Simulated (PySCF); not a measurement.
**Si2H5ClO (SMILES O[SiH2][SiH2]Cl): PBE/pc-0**

What is the vertical singlet–triplet gap of Si2H5ClO at PBE/pc-0? 

The results are computed with PySCF 2.14.0.

## 1. Starting point

Si2H5ClO: 9 atoms, total charge 0, spin state singlet. As SMILES, `O[SiH2][SiH2]Cl`. The coordinates come from a PBE0-D4/def2-TZVP relaxation. This is one conformer, not always the lowest.

Bond lengths: O1–Si2 1.649 Å, Si2–Si3 2.349 Å, Si3–Cl4 2.078 Å, O1–H5 0.960 Å, Si2–H6 1.483 Å, Si2–H7 1.490 Å, Si3–H8 1.485 Å, Si3–H9 1.485 Å. Some angles: O1–Si2–Si3 108.5°, Si2–Si3–Cl4 104.0°, O1–Si2–H6 106.8°, O1–Si2–H7 112.2°, Si3–Si2–H6 112.3°, Si3–Si2–H7 108.1°, Si2–O1–H5 116.5°, Si2–Si3–H8 114.2°, Si2–Si3–H9 114.4°, Cl4–Si3–H8 107.0°.

## 2. The energy at PBE/pc-0

Contents of input.py:

```python
from pyscf import gto, dft

mol = gto.M(
    atom='''
O   -1.940600   0.469000  -0.094400
Si  -0.430800   0.947000   0.365300
Si   1.118900  -0.645500  -0.395400
Cl   0.206900  -2.468800   0.006900
H   -2.152000  -0.459100   0.028600
H   -0.204500   2.284700  -0.234700
H   -0.300400   1.050600   1.846400
H    1.369800  -0.599200  -1.858100
H    2.421200  -0.625100   0.318400
''',
    verbose=3,
    basis='pc-0',
    charge=0,
    max_memory=1860,
    spin=0,
)

myscf = dft.RKS(mol, xc='pbe')
myscf.conv_tol = 1e-10
myscf.grids.level = 4
myscf.kernel()
if not myscf.converged:
    myscf = myscf.newton().run(myscf.mo_coeff, myscf.mo_occ)

e_tot = myscf.e_tot
print('Final energy', e_tot)
```

Run with:

```
$ OMP_NUM_THREADS=1 python input.py
```

What it wrote:

```text
converged SCF energy = -1116.15967843104
Final energy -1116.159678431044
```

Wall time 14 s (1 thread of Intel Xeon Platinum 8259CL at 2.50GHz (Skylake/Cascade Lake), shared host); peak memory 0.32 GiB.

## 3. The triplet, same level

Contents of geometry.xyz:

```xyz
9
ClH5OSi2
O     -1.940600     0.469000    -0.094400
Si    -0.430800     0.947000     0.365300
Si     1.118900    -0.645500    -0.395400
Cl     0.206900    -2.468800     0.006900
H     -2.152000    -0.459100     0.028600
H     -0.204500     2.284700    -0.234700
H     -0.300400     1.050600     1.846400
H      1.369800    -0.599200    -1.858100
H      2.421200    -0.625100     0.318400
```

Contents of run.py:

```python
from pyscf import gto, dft

system = gto.M(
    atom='geometry.xyz',
    spin=2,
    verbose=4,
    max_memory=1860,
    basis='pc-0',
)

ks = dft.UKS(system, xc='pbe')
ks.grids.level = 4
ks.conv_tol = 1e-10
ks.kernel()
if not ks.converged:
    ks = ks.newton().run(ks.mo_coeff, ks.mo_occ)

e_final = ks.e_tot
print(f'total energy: {e_final:.8f} hartree')
```

Run with:

```
$ OMP_NUM_THREADS=1 python run.py
```

What it wrote:

```text
PySCF version 2.14.0

[... 61 lines left out ...]
[... the frontier-level lines of each cycle are left out ...]
[... 11 lines left out ...]
[... 11 lines left out ...]
[... 11 lines left out ...]
[... 11 lines left out ...]
[... 11 lines left out ...]
[... 5 lines left out ...]

cycle= 12 E= -1115.96845268471  delta_E= -7.19e-10  |g|= 1.77e-05  |ddm|= 0.000162


cycle= 13 E= -1115.96845268494  delta_E= -2.28e-10  |g|= 3.29e-06  |ddm|= 6.89e-05


cycle= 14 E= -1115.96845268494  delta_E= -2.96e-12  |g|= 1.27e-06  |ddm|= 7.5e-06


Extra cycle  E= -1115.96845268493  delta_E= 1.21e-11  |g|= 3.64e-06  |ddm|= 1.4e-05
converged SCF energy = -1115.96845268493  <S^2> = 2.0009703  2S+1 = 3.0006468
total energy: -1115.96845268 hartree
```

It took 26 s on 1 thread of Intel Xeon Platinum 8259CL at 2.50GHz (Skylake/Cascade Lake), shared host; peak memory 0.34 GiB.

## 4. Results

At PBE/pc-0:

| quantity | value |
| --- | --- |
| singlet: total energy | -1116.15968 Eh |
| singlet: dipole moment | 1.50 D |
| singlet: HOMO energy | -6.65 eV |
| singlet: LUMO energy | -1.42 eV |
| singlet: HOMO–LUMO gap | 5.22 eV |
| triplet: total energy | -1115.96845 Eh |
| triplet: dipole moment | 1.08 D |
| triplet: HOMO energy (highest over α and β) | -1.69 eV |
| triplet: ⟨S²⟩ | 2.001 |
| vertical energy of the triplet above the singlet | 5.204 eV |

In words: At this shape the triplet lies 5.20 eV (502 kJ/mol) above the singlet. Mulliken charges (singlet) run from -0.61 on O1 to +0.43 on Si2. Mulliken charges (triplet) run from -0.52 on O1 to +0.36 on H5.
